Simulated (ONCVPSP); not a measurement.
# Pseudopotential generation for tin: ONCV, PBE

Aim: build the potential from the settings below, then test how well it stands in for the atom: other configurations, scattering, ghost states and the plane-wave cutoff that it needs.

The numbers are computed with ONCVPSP 4.0.1.1 (patched build) (PBE, scalar-relativistic, spin-unpolarised reference atom).

## (1) Settings

The settings as typed:

- element: tin (Sn, Z = 50)
- type: optimised norm-conserving Vanderbilt (ONCV)
- frozen core: [Kr] 4d10
- valence charge: 4
- reference configuration: 5s2 5p2
- partial waves: 5s: rc 1.55 bohr, ncon 3, nbas 6, qcut 3.5 1/bohr, 2 projectors, debl 0.7 Ha; 5p: rc 2.40 bohr, ncon 3, nbas 6, qcut 3.5 1/bohr, 2 projectors, debl 0.8 Ha
- local potential: polynomial inside 1.40 bohr (lpopt 5, dvloc0 4 Ha)
- core correction: Teter function, fcfact 4.75, rcfact 1.2

## (2) Generating the potential

Contents of Sn.dat:

```
# ATOM AND REFERENCE CONFIGURATION
# atsym  z   nc   nv     iexc    psfile
  Sn 50.00    9    2        4      upf
#
#   n    l    f
    1    0    2.00
    2    0    2.00
    2    1    6.00
    3    0    2.00
    3    1    6.00
    3    2   10.00
    4    0    2.00
    4    1    6.00
    4    2   10.00
    5    0    2.00
    5    1    2.00
#
# PSEUDOPOTENTIAL AND OPTIMIZATION
# lmax
    1
#
#   l,   rc,      ep,       ncon, nbas, qcut
    0    1.55    0.00    3    6    3.50
    1    2.40    0.00    3    6    3.50
#
# LOCAL POTENTIAL
# lloc, lpopt,  rc(5),   dvloc0
    4    5    1.40    4.00
#
# VANDERBILT-KLEINMAN-BYLANDER PROJECTORs
# l, nproj, debl
    0    2    0.70
    1    2    0.80
#
# MODEL CORE CHARGE
# icmod, fcfact, rcfact
    3    4.75    1.20
#
# LOG DERIVATIVE ANALYSIS
# epsh1, epsh2, depsh
   -2.00    5.00    0.02
#
# OUTPUT GRID
# rlmax, drl
    6.00    0.01
#
# TEST CONFIGURATIONS
# ncnf
    4
# nvcnf
#   n    l    f
    2
    5    0    2.00
    5    1    1.00
#
    2
    5    0    2.00
    5    1    0.00
#
    2
    5    0    1.00
    5    1    0.00
#
    2
    5    0    1.00
    5    1    2.00
#
```

On the command line:

```
oncvpsp.x < Sn.dat > Sn.out
```

The output, Sn.out (without the consistency checks and plot data):

```text
ONCVPSP  (Optimized Norm-Conservinng Vanderbilt PSeudopotential)
scalar-relativistic version 4.0.1.1, modified

#   n    l    f        energy (Ha)
    1    0    2.00    -1.0662547E+03
    2    0    2.00    -1.6096598E+02
    2    1    6.00    -1.4449653E+02
    3    0    2.00    -3.1062333E+01
    3    1    6.00    -2.5680795E+01
    3    2   10.00    -1.7397997E+01
    4    0    2.00    -4.9218508E+00
    4    1    6.00    -3.2964217E+00
    4    2   10.00    -9.4956597E-01
    5    0    2.00    -3.8767815E-01
    5    1    2.00    -1.3576403E-01

Reference configufation results
  iterations    25
  all-electron total energy (Ha)   -6.17720227D+03

Begin loop to  construct optimized pseudo wave functions
and semi-local pseudopoentials for all angular momenta

   Wellstate for l =  0  n =  6
     eigenvalue =   0.3123
     asymptotic potential =   0.8123
     half-point radius =  5.6025

Calculating optimized projector #   1

 for l=   0

    Fraction of norm inside rc  0.134861
    Optimizing pswf for qcut=   3.51 a_B^-1,  ecut=   6.16 Ha
    Residual kinetic energy error=  7.54D-03 Ha

    Energy error per electron        Cutoff
         Ha          eV             Ha
         0.01000     0.27211        4.37
         0.00100     0.02721       39.31
         0.00010     0.00272       49.29
         0.00001     0.00027       96.00

Calculating optimized projector #   2

 for l=   0

    Fraction of norm inside rc  0.063734
    Optimizing pswf for qcut=   3.51 a_B^-1,  ecut=   6.16 Ha
    Residual kinetic energy error=  1.77D-03 Ha

    Energy error per electron        Cutoff
         Ha          eV             Ha
         0.01000     0.27211        4.13
         0.00100     0.02721       18.48
         0.00010     0.00272       65.17
         0.00001     0.00027       77.93

   Wellstate for l =  1  n =  6
     eigenvalue =   0.6642
     asymptotic potential =   1.1642
     half-point radius =  4.7178

Calculating optimized projector #   1

 for l=   1

    Fraction of norm inside rc  0.279232
    Optimizing pswf for qcut=   3.51 a_B^-1,  ecut=   6.15 Ha
    Residual kinetic energy error=  1.50D-04 Ha

    Energy error per electron        Cutoff
         Ha          eV             Ha
         0.01000     0.27211        1.35
         0.00100     0.02721        4.54
         0.00010     0.00272        7.41
         0.00001     0.00027       19.67

Calculating optimized projector #   2

 for l=   1

    Fraction of norm inside rc  0.241664
    Optimizing pswf for qcut=   3.51 a_B^-1,  ecut=   6.15 Ha
    Residual kinetic energy error=  5.22D-04 Ha

    Energy error per electron        Cutoff
         Ha          eV             Ha
         0.01000     0.27211        3.38
         0.00100     0.02721        5.59
         0.00010     0.00272       11.02
         0.00001     0.00027       28.40

Construct Vanderbilt / Kleinmman-Bylander projectors

B matrix Hermiticity error, ll=   0
   1   2    3.3566E-05

  Orthonormal projector coefficients -2.5200E+01  3.8623E+00

B matrix Hermiticity error, ll=   1
   1   2    3.7711E-05

  Orthonormal projector coefficients  3.3713E+00  3.9314E-01

Model core correction analysis
  based on d2Exc/dn_idn_j

d2excae - all-electron derivatives

   -2.582031D-02   -2.049518D-02
   -2.049358D-02   -2.344437D-02

d2excps - pseudofunction derivatives with no core correction

   -3.729932D-02   -2.478312D-02
   -2.478543D-02   -2.514446D-02

rms 2nd derivative error    6.547222E-03

rmatch, rhocmatch    1.9359    0.4402

Teter function model core charge with specified parameters

d2excps - pseudofunction derivatives with core correction

   -2.925312D-02   -2.188332D-02
   -2.188289D-02   -2.422867D-02

rms 2nd derivative error    2.015965E-03

Pseudoatom total energy   -3.420091

Diagnostic tests using Vanderbilt-Kleinman-Bylander pseudopotentials
  1 or more projectors used as specified by nproj input data

   l    rcore       rmatch      e in        delta e   norm test  slope test

   0   1.5515489   1.5986573  -0.3876781  -0.0000559   0.9999230   1.0002306
   0   1.5515489   1.5986573   0.3123219  -0.0002255   1.0001074   1.0001074

   1   2.4011433   2.4740472  -0.1357640   0.0000110   1.0000414   0.9991057
   1   2.4011433   2.4740472   0.6642360   0.0000417   1.0001350   1.0001350

 Testing for bound ghosts
   n   l    E NL Schr. Eq   E Basis Diag.   E Cutoff

       0                       -6.452183     76.77  WARNING - GHOST(-)
   1   0       -0.387734       -0.362395     76.77

   2   1       -0.135753       -0.129264     26.48

 Testing for highly-localized positive-energy ghosts
       l    <radius>/rc     E Basis Diag.   E Cutoff

       0        0.736866        3.747162     76.77  WARNING - GHOST(+)

       0        0.879022       25.023484     76.77  WARNING - GHOST(+)

       1        0.930076        3.320898     26.48  WARNING - GHOST(+)

Test configuration 0

   n   l     f        eae           eps        diff
   1   0  2.0000-1066.25467375
   2   0  2.0000 -160.96597558
   2   1  6.0000 -144.49652697
   3   0  2.0000  -31.06233310
   3   1  6.0000  -25.68079503
   3   2 10.0000  -17.39799707
   4   0  2.0000   -4.92185075
   4   1  6.0000   -3.29642165
   4   2 10.0000   -0.94956597
   5   0  2.0000   -0.38767815   -0.38773406   -5.59D-05
   5   1  2.0000   -0.13576403   -0.13575304    1.10D-05

    Total energies and differences
      AE_ref= -6.17720227D+03  AE_tst= -6.17720227D+03  dif=  0.00D+00
      PS_ref= -3.42009063D+00  PS_tst= -3.42009063D+00  dif= -2.66D-15
      PSP excitation error=  2.66D-15

Test configuration 1

   n   l     f        eae           eps        diff
   1   0  2.0000-1066.55068153
   2   0  2.0000 -161.26053810
   2   1  6.0000 -144.79125816
   3   0  2.0000  -31.35649982
   3   1  6.0000  -25.97497354
   3   2 10.0000  -17.69213282
   4   0  2.0000   -5.21546190
   4   1  6.0000   -3.59004514
   4   2 10.0000   -1.24234697
   5   0  2.0000   -0.65457098   -0.65545959   -8.89D-04
   5   1  1.0000   -0.37688501   -0.37688570   -6.95D-07

    Total energies and differences
      AE_ref= -6.17720227D+03  AE_tst= -6.17694963D+03  dif=  2.53D-01
      PS_ref= -3.42009063D+00  PS_tst= -3.16742629D+00  dif=  2.53D-01
      PSP excitation error= -2.21D-05

Test configuration 2

   n   l     f        eae           eps        diff
   1   0  2.0000-1066.90399174
   2   0  2.0000 -161.61071842
   2   1  6.0000 -145.14177741
   3   0  2.0000  -31.70583312
   3   1  6.0000  -26.32432809
   3   2 10.0000  -18.04140377
   4   0  2.0000   -5.56333951
   4   1  6.0000   -3.93780369
   4   2 10.0000   -1.58788824
   5   0  2.0000   -0.95884427   -0.96157952   -2.74D-03

    Total energies and differences
      AE_ref= -6.17720227D+03  AE_tst= -6.17643687D+03  dif=  7.65D-01
      PS_ref= -3.42009063D+00  PS_tst= -2.65435753D+00  dif=  7.66D-01
      PSP excitation error= -3.29D-04

Test configuration 3

   n   l     f        eae           eps        diff
   1   0  2.0000-1067.35626714
   2   0  2.0000 -162.05694049
   2   1  6.0000 -145.58836272
   3   0  2.0000  -32.15155356
   3   1  6.0000  -26.77004380
   3   2 10.0000  -18.48691268
   4   0  2.0000   -6.00630796
   4   1  6.0000   -4.38002415
   4   2 10.0000   -2.02354475
   5   0  1.0000   -1.32156155   -1.32613876   -4.58D-03

    Total energies and differences
      AE_ref= -6.17720227D+03  AE_tst= -6.17529867D+03  dif=  1.90D+00
      PS_ref= -3.42009063D+00  PS_tst= -1.51181134D+00  dif=  1.91D+00
      PSP excitation error= -4.67D-03

Test configuration 4

   n   l     f        eae           eps        diff
   1   0  2.0000-1066.60795705
   2   0  2.0000 -161.31655524
   2   1  6.0000 -144.84717792
   3   0  2.0000  -31.41328554
   3   1  6.0000  -26.03173126
   3   2 10.0000  -17.74879221
   4   0  2.0000   -5.27239825
   4   1  6.0000   -3.64673914
   4   2 10.0000   -1.29656301
   5   0  1.0000   -0.68727307   -0.68941764   -2.14D-03
   5   1  2.0000   -0.40279625   -0.40384401   -1.05D-03

    Total energies and differences
      AE_ref= -6.17720227D+03  AE_tst= -6.17666852D+03  dif=  5.34D-01
      PS_ref= -3.42009063D+00  PS_tst= -2.88527343D+00  dif=  5.35D-01
      PSP excitation error= -1.06D-03
```

Run time: 4.3 s. Hardware: 1 thread of Neoverse-N1, shared host.

Partial waves on a coarse radial grid (AE all-electron, PS pseudo):

```
r (bohr)    5p AE   5p PS
   0.120  -0.0199  0.0021
   0.240   0.1597  0.0087
   0.360   0.0528  0.0199
   0.480  -0.1248  0.0363
   0.600  -0.2339  0.0580
   0.720  -0.2520  0.0852
   0.840  -0.2017  0.1178
   0.960  -0.1125  0.1552
   1.080  -0.0073  0.1967
   1.200   0.0992  0.2416
   1.320   0.1986  0.2887
   1.440   0.2871  0.3370
   1.560   0.3631  0.3853
   1.680   0.4266  0.4321
   1.800   0.4783  0.4758
   1.920   0.5193  0.5148
   2.040   0.5507  0.5473
   2.160   0.5737  0.5722
   2.280   0.5894  0.5891
   2.400   0.5988  0.5988
   2.520   0.6027  0.6027
   2.640   0.6020  0.6020
   2.760   0.5975  0.5975
   2.880   0.5897  0.5897
   3.000   0.5793  0.5793
   3.120   0.5667  0.5667
```

Densities times 4π (e/bohr³); a dash where the program caps the true core:

| r (bohr) | pseudo valence | true core | model core |
| --- | --- | --- | --- |
| 0.120 | 0.05337 | – | 2.074 |
| 0.360 | 0.05361 | – | 1.938 |
| 0.600 | 0.1045 | – | 1.691 |
| 0.840 | 0.1903 | – | 1.376 |
| 1.080 | 0.2548 | – | 1.04 |
| 1.320 | 0.3418 | – | 0.7275 |
| 1.560 | 0.4399 | 1.946 | 0.4681 |
| 1.800 | 0.4525 | 0.7453 | 0.2745 |
| 2.040 | 0.4019 | 0.2966 | 0.145 |
| 2.280 | 0.327 | 0.1221 | 0.06765 |
| 2.520 | 0.2514 | 0.05159 | 0.02706 |
| 2.760 | 0.1872 | 0.02226 | 0.008796 |
| 3.000 | 0.1368 | 0.009754 | 0.002072 |

## (3) The configuration tests of the same run

Excitation and ionisation energies from 5s2 5p2, with the error of the potential.

| valence configuration | charge | ΔE all-electron (eV) | error AE − PS (meV) |
| --- | --- | --- | --- |
| 5s2 5p1 | +1 | 6.875 | -0.6 |
| 5s2 5p0 | +2 | 20.828 | -9.0 |
| 5s1 5p0 | +3 | 51.800 | -127 |
| 5s1 5p2 | +1 | 14.524 | -29 |

## (4) Does it scatter like the atom?

Taken from the files of the generation run. The phase is arctan(r·R′/R) of the radial function R, unwrapped, with energies in Ha. A pole is an energy at which the radial function vanishes at the test radius. The pseudo phase is shifted by a multiple of π to meet the all-electron one at the reference energy. Levels narrower than the energy grid can be missing from the poles. The last column is the largest difference on the grid between −0.5 and +0.5 Ha.

```tsv
channel	radius (bohr)	reference (Ha)	poles AE	poles PS	window around the reference with phases within 0.05 rad (Ha)	largest difference near zero (rad)
s	1.57	-0.39	none	3.55	below 3.2	0.001
p	2.43	-0.14	1.26	1.26, 3.29	below 2.3	0.000
```

Phases (rad) along the scan:

```
E (Ha)    s AE    s PS    p AE    p PS
 -1.98   1.106   1.102   1.271   1.268
 -1.62   1.023   1.021   1.215   1.213
 -1.26   0.907   0.906   1.122   1.121
 -0.90   0.737   0.737   0.938   0.937
 -0.54   0.480   0.480   0.454   0.453
 -0.18   0.110   0.110  -0.581  -0.581
  0.18  -0.318  -0.319  -1.165  -1.165
  0.54  -0.679  -0.680  -1.383  -1.383
  0.90  -0.927  -0.928  -1.495  -1.495
  1.26  -1.091  -1.092  -1.570  -1.571
  1.62  -1.202  -1.205  -1.633  -1.636
  1.98  -1.281  -1.287  -1.698  -1.710
  2.34  -1.340  -1.351  -1.785  -1.839
  2.70  -1.386  -1.406  -1.939  -2.536
  3.06  -1.423  -1.459  -2.357  -4.526
  3.42  -1.454  -1.530  -3.589  -4.783
  3.78  -1.480  -1.740  -4.249  -5.000
  4.14  -1.503  -4.260  -4.449  -5.682
  4.50  -1.523  -4.514  -4.541  -7.172
  4.86  -1.542  -4.575  -4.596  -7.540
```

## (5) Plane-wave cutoff and ghosts

Read off the output, the cutoffs (Ha) at which the residual kinetic energy of the hardest occupied pseudo-wave falls to 1 and 0.1 mHa per electron: 39 Ha and 49 Ha.

The program's own ghost test: GHOST(-) flagged for s at -175.6 eV; GHOST(+) flagged for s at 102.0 eV, s at 680.9 eV, p at 90.4 eV.

Cutoff (Ha) at which the first wave of each channel reaches a given error (Ha per electron):

| error | s | p |
| --- | --- | --- |
| 1.0e-02 | 4.4 | 1.4 |
| 3.2e-03 | 21.1 | 3.0 |
| 1.0e-03 | 39.3 | 4.5 |
| 3.2e-04 | 44.7 | 5.5 |
| 1.0e-04 | 49.3 | 7.4 |
| 3.2e-05 | 67.0 | 15.8 |
| 1.0e-05 | 96.0 | 19.7 |

## (6) What came out

| quantity | value |
| --- | --- |
| cutoffs for 1 and 0.1 mHa per electron, occupied waves | 39 Ha and 49 Ha |
| bound ghosts | s at -175.57 eV |
| GHOST(+) flags | s at 102 eV, s at 681 eV, p at 90 eV |
| largest test error (AE − PS) | -127 meV, for 5s1 5p0 |
| largest phase difference near zero energy, channels read | 0.001 rad |
| rms error of d²Exc/dn², without and with the model core | 6.55 and 2.02 mHa |

In words: It has a bound ghost (s), a state that the atom doesn't have, and that rules the file out. By total energies transferability is fair for so large an energy: the largest error is 127 meV on 51.8 eV, for 5s1 5p0. That test lies far up in energy; among those under 40 eV, nearer to bonding, the largest error is 29 meV. By its cutoff, 39 Ha for the looser tolerance, it is hard. At the looser tolerance the 5s wave is the slowest; 5p needs 5 Ha. Near zero energy the phases of the channels with partial waves agree within 0.001 rad. The program also flags highly localised states, GHOST(+) (s, p). These are tests on the free atom; a crystal test is still owed.
